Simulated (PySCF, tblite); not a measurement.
**C₅H₁₃B₃P₂: geometry, infrared bands and NMR shifts**

What infrared bands and NMR shifts should C₅H₁₃B₃P₂ (`BPB(C#CC)PB(C)C`) show?

The runs use tblite 0.8.0 and PySCF 2.14.0, with density-fitted response routines of our own; the level of theory stands in each step. All values are computed, except where a source is named. Atoms are numbered from 0 throughout.

## (1) The starting structure

23 atoms, charge 0, multiplicity 1; geometry from: force field or distance geometry start.

Bonds of the start (Å): B0–P1 1.91, P1–B2 1.96, B2–C3 1.53, C3–C4 1.23, C4–C5 1.47, B2–P6 1.93, P6–B7 1.93, B7–C8 1.61, B7–C9 1.59, B0–H10 1.19, B0–H11 1.20, P1–H12 1.47, C5–H13 1.11, C5–H14 1.13, C5–H15 1.10, P6–H16 1.45, C8–H17 1.10, C8–H18 1.10, C8–H19 1.13, C9–H20 1.12, C9–H21 1.12, C9–H22 1.12.

## (2) Optimising the geometry with GFN2-xTB

Job settings and geometry (Å):

```
{"job": {"kind": "relax", "xc": "GFN2-xTB", "basis": "xTB"}, "charge": 0, "multiplicity": 1}
B     -1.513700     3.526200     0.125800
P     -1.939500     1.948100     1.116400
B     -1.021500     0.370500     0.409400
C     -1.780100    -0.955700     0.305300
C     -2.368500    -2.037000     0.258100
C     -3.087700    -3.321300     0.184700
P      0.452000     0.642400    -0.804200
B      2.100700     0.139500     0.069200
C      2.891000    -1.145000    -0.492900
C      3.035600     1.307800     0.612300
H     -0.586300     4.212400     0.425900
H     -2.406900     4.122900    -0.412500
H     -3.363600     1.686400     0.893500
H     -2.380400    -4.112700     0.525900
H     -4.016000    -3.254200     0.821300
H     -3.442900    -3.467000    -0.849300
H      0.237600    -0.106000    -2.023600
H      2.219500    -1.993000    -0.669000
H      3.379600    -0.825100    -1.430600
H      3.735000    -1.386700     0.216500
H      3.619100     0.891500     1.473200
H      3.808300     1.605700    -0.148200
H      2.423800     2.177200     0.948600
```

The run is started by

```sh
> OMP_NUM_THREADS=1 python probes_run.py task.json out
```

This one command runs all jobs of the session in turn.

The program printed:

```text
step      E/eV     max force
  0    -705.30889    1.942
  1    -705.59338    2.175
  2    -705.85739    3.585
  3    -706.10813    0.891
  4    -706.18022    0.836
  5    -706.28404    0.756
  6    -706.32591    0.519
  7    -706.37610    0.443
  8    -706.40893    0.470
  9    -706.44498    0.509
 10    -706.47722    0.572
 11    -706.51190    0.639
 12    -706.55113    0.673
 13    -706.59564    0.587
 14    -706.63367    0.449
 15    -706.65644    0.327
 16    -706.67209    0.387
 17    -706.69073    0.430
 18    -706.70527    0.314
 19    -706.71404    0.180
 20    -706.71935    0.144
 21    -706.72375    0.147
 22    -706.72875    0.170
 23    -706.73469    0.155
 24    -706.74147    0.194
 25    -706.74932    0.225
 26    -706.75801    0.195
 27    -706.76706    0.205
 28    -706.77759    0.238
 29    -706.79209    0.360
 30    -706.80904    0.508
 31    -706.82842    0.485
 32    -706.84362    0.362
 33    -706.85685    0.240
 34    -706.86693    0.348
 35    -706.88421    0.402
 36    -706.89607    0.267
 37    -706.90568    0.236
 38    -706.91304    0.223
 39    -706.91669    0.320
 40    -706.92368    0.207
 41    -706.92810    0.154
 42    -706.93350    0.231
 43    -706.93817    0.216
 44    -706.94348    0.198
 45    -706.94810    0.180
 46    -706.95183    0.206
 47    -706.95564    0.151
 48    -706.96030    0.158
 49    -706.96447    0.196
 50    -706.96814    0.145
 51    -706.97166    0.136
 52    -706.97578    0.133
 53    -706.97825    0.139
 54    -706.98063    0.145
 55    -706.98279    0.123
 56    -706.98516    0.111
 57    -706.98738    0.115
 58    -706.98933    0.105
 59    -706.99120    0.106
 60    -706.99339    0.111
 61    -706.99597    0.114
 62    -706.99854    0.131
 63    -707.00060    0.134
 64    -707.00209    0.101
 65    -707.00349    0.100
 66    -707.00500    0.103
 67    -707.00634    0.084
 68    -707.00740    0.067
 69    -707.00825    0.060
 70    -707.00901    0.056
 71    -707.00969    0.063
 72    -707.01027    0.063
 73    -707.01082    0.056
 74    -707.01137    0.063
 75    -707.01186    0.049
 76    -707.01227    0.043
 77    -707.01266    0.045
 78    -707.01317    0.064
 79    -707.01381    0.063
 80    -707.01444    0.058
 81    -707.01493    0.055
 82    -707.01533    0.046
 83    -707.01575    0.060
 84    -707.01620    0.055
 85    -707.01664    0.058
 86    -707.01707    0.049
 87    -707.01757    0.052
 88    -707.01814    0.057
 89    -707.01865    0.045
 90    -707.01906    0.047
 91    -707.01949    0.047
 92    -707.02004    0.054
 93    -707.02072    0.056
 94    -707.02141    0.057
 95    -707.02208    0.066
 96    -707.02280    0.063
 97    -707.02359    0.066
 98    -707.02423    0.044
 99    -707.02459    0.045
100    -707.02485    0.042
101    -707.02519    0.045
102    -707.02569    0.057
103    -707.02625    0.081
104    -707.02662    0.175
105    -707.02699    0.068
106    -707.02727    0.055
107    -707.02770    0.027
108    -707.02802    0.032
109    -707.02838    0.036
110    -707.02865    0.036
111    -707.02903    0.039
112    -707.02955    0.047
113    -707.03021    0.071
114    -707.03088    0.074
115    -707.03148    0.050
116    -707.03202    0.047
117    -707.03256    0.047
118    -707.03307    0.059
119    -707.03364    0.067
120    -707.03422    0.054
121    -707.03524    0.058
122    -707.03620    0.084
123    -707.03732    0.088
124    -707.03793    0.061
125    -707.03829    0.038
126    -707.03855    0.039
127    -707.03887    0.042
128    -707.03911    0.045
129    -707.03927    0.040
130    -707.03942    0.022
131    -707.03956    0.017
132    -707.03964    0.015
133    -707.03971    0.013
134    -707.03976    0.014
135    -707.03981    0.015
136    -707.03988    0.016
137    -707.03996    0.016
138    -707.04004    0.016
139    -707.04012    0.018
140    -707.04022    0.017
141    -707.04033    0.021
142    -707.04045    0.021
143    -707.04055    0.019
144    -707.04063    0.018
145    -707.04072    0.020
146    -707.04084    0.026
147    -707.04100    0.035
148    -707.04116    0.033
149    -707.04129    0.020
150    -707.04139    0.019
151    -707.04147    0.021
152    -707.04156    0.021
153    -707.04167    0.025
154    -707.04182    0.028
155    -707.04204    0.037
156    -707.04233    0.054
157    -707.04267    0.066
158    -707.04306    0.055
159    -707.04334    0.034
160    -707.04358    0.033
161    -707.04374    0.031
162    -707.04386    0.025
163    -707.04394    0.021
164    -707.04406    0.026
165    -707.04423    0.031
166    -707.04450    0.043
167    -707.04486    0.054
168    -707.04527    0.053
169    -707.04563    0.048
170    -707.04561    0.085
171    -707.04600    0.041
172    -707.04610    0.025
173    -707.04618    0.011
174    -707.04624    0.012
175    -707.04627    0.011
176    -707.04630    0.010
177    -707.04632    0.010
178    -707.04635    0.008
```

Step by step: (not every step is listed)

```csv
step,energy from step 0 (eV),largest force (eV/Å)
0,0.0000,1.9423
1,-0.2845,2.1753
2,-0.5485,3.5854
3,-0.7992,0.8910
4,-0.8713,0.8358
5,-0.9751,0.7564
6,-1.0170,0.5193
7,-1.0672,0.4434
8,-1.1000,0.4700
24,-1.4326,0.1945
40,-1.6148,0.2072
56,-1.6763,0.1108
72,-1.7014,0.0634
88,-1.7092,0.0573
104,-1.7177,0.1748
120,-1.7253,0.0539
136,-1.7310,0.0164
152,-1.7327,0.0211
168,-1.7364,0.0530
173,-1.7373,0.0114
174,-1.7373,0.0124
175,-1.7374,0.0114
176,-1.7374,0.0102
177,-1.7374,0.0104
178,-1.7375,0.0083
```

Close pairs (by a distance rule), those that changed most:

```csv
bond,before (Å),after (Å),change (Å)
B0–P1,1.911,1.808,-0.103
P1–B2,1.957,1.861,-0.097
P1–H12,1.465,1.381,-0.084
P6–B7,1.932,1.852,-0.080
B2–P6,1.928,1.862,-0.066
P6–H16,1.447,1.385,-0.062
C8–H19,1.129,1.088,-0.040
C5–H14,1.128,1.090,-0.037
```

The final coordinates are the input of the step that follows.

## (3) Vibrational analysis with GFN2-xTB

Job settings and geometry (Å):

```
{"job": {"kind": "ir", "xc": "GFN2-xTB", "basis": "xTB"}, "charge": 0, "multiplicity": 1}
B     -1.224562     3.223466     0.201035
P     -1.221583     1.653002     1.097331
B     -0.890785     0.171979     0.020786
C     -1.832705    -0.991166     0.070294
C     -2.586813    -1.936213     0.104091
C     -3.486943    -3.064890     0.141656
P      0.536161     0.135625    -1.174809
B      2.154186     0.282395    -0.285944
C      3.309937    -0.743717    -0.629421
C      2.414148     1.452342     0.741326
H     -0.381033     3.417274    -0.588329
H     -1.993693     4.059283     0.479376
H     -2.461004     1.446705     1.669262
H     -2.960744    -3.947658     0.506047
H     -4.330908    -2.857948     0.800016
H     -3.861263    -3.272586    -0.861011
H      0.525829    -1.166950    -1.644227
H      3.171045    -1.663003    -0.058170
H      3.309226    -1.037661    -1.678311
H      4.302982    -0.372227    -0.384279
H      2.712962     1.055587     1.712062
H      3.239118     2.084399     0.411762
H      1.551688     2.098945     0.905415
```

The program printed:

```text
mode    cm-1     km/mol
  1     -30.0      0.04
  2     -18.9      1.45
  3      34.2      0.26
  4      47.0      0.04
  5      54.7      1.27
  6      63.1      0.36
  7      67.0      0.87
  8      96.6      0.07
  9     123.7      0.41
 10     130.9      0.91
 11     168.9      0.86
 12     247.7      1.04
 13     255.5      3.40
 14     274.1      1.10
 15     311.2      7.49
 16     316.6      4.67
 17     327.9      7.03
 18     377.5      0.99
 19     400.8      2.87
 20     435.4     42.53
 21     542.9     43.44
 22     560.9      8.35
 23     614.1     19.39
 24     702.3      9.93
 25     746.9      1.06
 26     764.4     97.15
 27     795.6     27.24
 28     825.7      6.25
 29     832.1     32.11
 30     846.2     72.36
 31     854.8     10.83
 32     873.8     87.97
 33     879.3    212.21
 34     926.9     15.54
 35    1007.5      7.36
 36    1023.5      2.52
 37    1078.2    302.48
 38    1130.0     79.07
 39    1156.2     92.71
 40    1221.8      9.16
 41    1384.5      0.54
 42    1387.3     33.09
 43    1394.0     13.73
 44    1449.8      7.34
 45    1450.8      5.53
 46    1479.0      0.67
 47    1485.1      0.11
 48    1489.8      1.01
 49    1493.7      3.01
 50    2297.0    221.93
 51    2321.3    182.37
 52    2350.1    140.84
 53    2615.5    105.10
 54    2659.8    126.51
 55    2987.3     11.34
 56    2992.7     33.34
 57    2995.6     17.22
 58    2996.5     40.30
 59    2997.5     20.62
 60    3005.4     37.58
 61    3011.1      1.29
 62    3014.9     38.17
 63    3026.8     42.58
```

Which atoms move in the most intense modes:

```csv
cm⁻¹,km/mol,atoms
764,97.2,"H10 37 %, H11 36 %, B0 24 %"
879,212.2,"B2 47 %, H12 20 %, H16 15 %"
1078,302.5,"B7 53 %, H19 11 %"
2297,221.9,"C4 52 %, C3 46 %"
2321,182.4,H16 96 %
2350,140.8,H12 96 %
2616,105.1,"H10 65 %, H11 31 %"
2660,126.5,"H11 61 %, H10 27 %, B0 11 %"
```

## (4) Nuclear shieldings: PBE0/pcSseg-1

Settings changed since step 3:

```diff
@@ -1,2 +1,2 @@
-{"job": {"kind": "ir", "xc": "GFN2-xTB", "basis": "xTB"}, "charge": 0, "multiplicity": 1}
+{"job": {"kind": "nmr", "xc": "PBE0", "basis": "pcSseg-1"}, "charge": 0, "multiplicity": 1}
 B     -1.224562     3.223466     0.201035
```

With the program's defaults for keys left out, this is: GIAO PBE0/pcSseg-1 NMR shielding, non-relativistic, gas phase.

The program printed:

```text
coarse grid: 20000 points
cycle   1  E = -954.7659352800  dE =  1.012e+00  |g| = 5.403e-01  |ddm| = 4.534e+00
cycle   2  E = -954.7420308297  dE =  2.390e-02  |g| = 6.220e-01  |ddm| = 1.245e+00
cycle   3  E = -954.8400959150  dE = -9.807e-02  |g| = 1.843e-01  |ddm| = 6.830e-01
cycle   4  E = -954.8482228170  dE = -8.127e-03  |g| = 4.915e-02  |ddm| = 1.681e-01
cycle   5  E = -954.8488239459  dE = -6.011e-04  |g| = 1.523e-02  |ddm| = 6.303e-02
cycle   6  E = -954.8488974706  dE = -7.352e-05  |g| = 2.636e-03  |ddm| = 2.491e-02
cycle   7  E = -954.8488992299  dE = -1.759e-06  |g| = 1.237e-03  |ddm| = 5.531e-03
final grid: 183352 points
cycle   8  E = -954.9036455232  dE = -5.188e-05  |g| = 9.734e-03  |ddm| = 4.213e-02
cycle   9  E = -954.9036376774  dE =  7.846e-06  |g| = 1.107e-02  |ddm| = 2.221e-02
cycle  10  E = -954.9036718251  dE = -3.415e-05  |g| = 9.258e-04  |ddm| = 1.295e-02
cycle  11  E = -954.9036719945  dE = -1.695e-07  |g| = 5.402e-04  |ddm| = 1.221e-03
cycle  12  E = -954.9036720650  dE = -7.046e-08  |g| = 1.282e-04  |ddm| = 4.987e-04
cycle  13  E = -954.9036720695  dE = -4.476e-09  |g| = 3.951e-05  |ddm| = 2.274e-04
cycle  14  E = -954.9036720700  dE = -5.061e-10  |g| = 9.377e-06  |ddm| = 7.557e-05
converged SCF energy = -954.9036720700

GIAO shielding tensors (ppm)
atom      isotropic    diamagn.    paramagn.     s11        s22        s33       span
  0 B       25.389     198.397    -173.008    -60.244     -0.786    137.196    197.440
  1 P      336.543     972.684    -636.141    123.706    437.177    448.745    325.039
  2 B       42.907     199.127    -156.221    -35.843     35.193    129.370    165.214
  3 C       91.945     260.579    -168.634     -7.268      4.080    279.022    286.290
  4 C       40.756     278.180    -237.424    -18.289      6.556    134.000    152.290
  5 C      178.817     253.207     -74.390    171.656    172.719    192.076     20.420
  6 P      365.824     973.636    -607.813    196.731    422.269    478.471    281.740
  7 B       17.547     193.242    -175.695    -45.436    -26.388    124.463    169.900
  8 C      171.758     252.077     -80.319    153.272    173.988    188.013     34.741
  9 C      170.391     253.510     -83.119    151.238    177.440    182.497     31.258
 10 H       23.938      31.012      -7.073     15.394     26.960     29.461     14.067
 11 H       23.674      29.278      -5.604     16.676     26.692     27.655     10.980
 12 H       26.651      31.992      -5.341     22.343     26.128     31.482      9.139
 13 H       29.304      30.076      -0.772     24.532     27.806     35.573     11.041
 14 H       29.315      26.857       2.458     24.105     27.847     35.995     11.890
 15 H       29.287      28.041       1.247     24.618     27.644     35.601     10.983
 16 H       27.462      35.731      -8.270     22.995     28.233     31.157      8.162
 17 H       30.878      31.401      -0.522     26.981     29.384     36.268      9.287
 18 H       30.474      30.772      -0.298     26.180     30.272     34.971      8.791
 19 H       30.563      28.822       1.740     26.225     29.365     36.098      9.874
 20 H       30.832      31.267      -0.435     26.990     29.310     36.195      9.206
 21 H       30.714      29.371       1.343     26.473     28.737     36.933     10.460
 22 H       29.535      34.245      -4.710     24.590     28.359     35.657     11.066
```

Run time: 58 s. Hardware: 1 thread of Intel Xeon 6975P-C, shared host; peak memory 1.2 GiB.

Shifts follow as δ = σ(reference) − σ, with reference shieldings (ppm) from runs at the same level and on the same kind of geometry: 1H TMS 31.72, 13C TMS 186.9, 31P H3PO4 318.4, 11B BF3·OEt2 100.1. The references are single molecules in the gas phase, so shifts against H2O, NH3, PH3, H3PO4 or CFCl3 are not on the usual liquid scales and can be off by tens of ppm. Atoms listed in one row are averaged.

```csv
atoms,environment,σ (ppm),δ (ppm),δ scaled to CDCl3
C4,alkyne carbon,40.8,146.2,140.7
C3,alkyne carbon,91.9,95.0,90.8
"C8, C9",methyl carbon bonded to B,171.1,15.9,13.6
C5,propargylic methyl carbon,178.8,8.1,6.0
"H10, H11",hydrogen on a boron bonded to P,23.81,7.91,–
H12,hydrogen on a phosphorus bonded to 2 B,26.65,5.07,–
H16,hydrogen on a phosphorus bonded to 2 B,27.46,4.26,–
"H13, H14, H15",hydrogen on a propargylic methyl carbon,29.30,2.41,2.38
"H17, H18, H19, H20, H21, H22",hydrogen on a methyl carbon bonded to B,30.50,1.22,1.25
B7,"boron bonded to 2 C, P",17.5,82.5,–
B0,"boron bonded to P, 2 H",25.4,74.7,–
B2,"boron bonded to C, 2 P",42.9,57.2,–
P1,"phosphorus bonded to 2 B, H",336.5,-18.2,–
P6,"phosphorus bonded to 2 B, H",365.8,-47.4,–
```

The scaled column applies a straight-line fit of computed shieldings to shifts measured in CDCl3 (root-mean-square error 0.16 ppm for H, 1.9 ppm for C).

The run also stored atomic charges by several schemes (e):

```csv
atoms,Mulliken,IAO,Hirshfeld,ESP fit
B0,-0.07,-0.26,0.05,0.15
P1,-0.18,0.30,0.06,-0.30
B2,0.24,-0.21,0.04,0.46
C3,-0.20,-0.16,-0.15,-0.56
C4,-0.28,0.02,-0.01,0.31
C5,-0.16,-0.44,-0.09,-0.57
P6,-0.12,0.24,0.02,-0.40
B7,0.25,0.11,0.14,0.58
"C8, C9",-0.49,-0.56,-0.20,-0.67
```

Mayer bond orders: B0–P1 1.27, P1–B2 1.04, B2–C3 1.10, C3–C4 2.58, C4–C5 1.19, B2–P6 1.09, P6–B7 1.13, B7–C8 1.05, B7–C9 1.07.

## (5) Summary of results

| quantity | value |
| --- | --- |
| strongest single infrared mode (GFN2-xTB) | 1078 cm⁻¹, 302 km/mol |
| zero-point energy (GFN2-xTB) | 104.9 kcal/mol |
| 13C shifts against TMS (PBE0/pcSseg-1, means over atoms taken as alike) | 146.2, 95.0, 15.9, 8.1 ppm |
| 1H shifts against TMS (PBE0/pcSseg-1, means over atoms taken as alike) | 7.91, 5.07, 4.26, 2.41, 1.22 ppm |
| 11B shifts against BF3·OEt2 (PBE0/pcSseg-1) | 82.5, 74.7, 57.2 ppm |
| 31P shifts against H3PO4 (PBE0/pcSseg-1) | -18.2, -47.4 ppm |

In words: The optimisation took 178 steps and gained 1.737 eV; among the close pairs (by a distance rule), B0–P1 changed most, from 1.911 to 1.808 Å. The lowest mode is imaginary (30i cm⁻¹), so the xTB geometry is not a minimum. The strongest single mode, at 1078 cm⁻¹, moves mainly B7. GFN2-xTB is a fitted tight-binding method: band positions and strengths are rough. Its intensities can rank the bands wrongly. At PBE0/pcSseg-1: The widest tensor belongs to P1: span 325 ppm, with a paramagnetic part of -636 ppm.
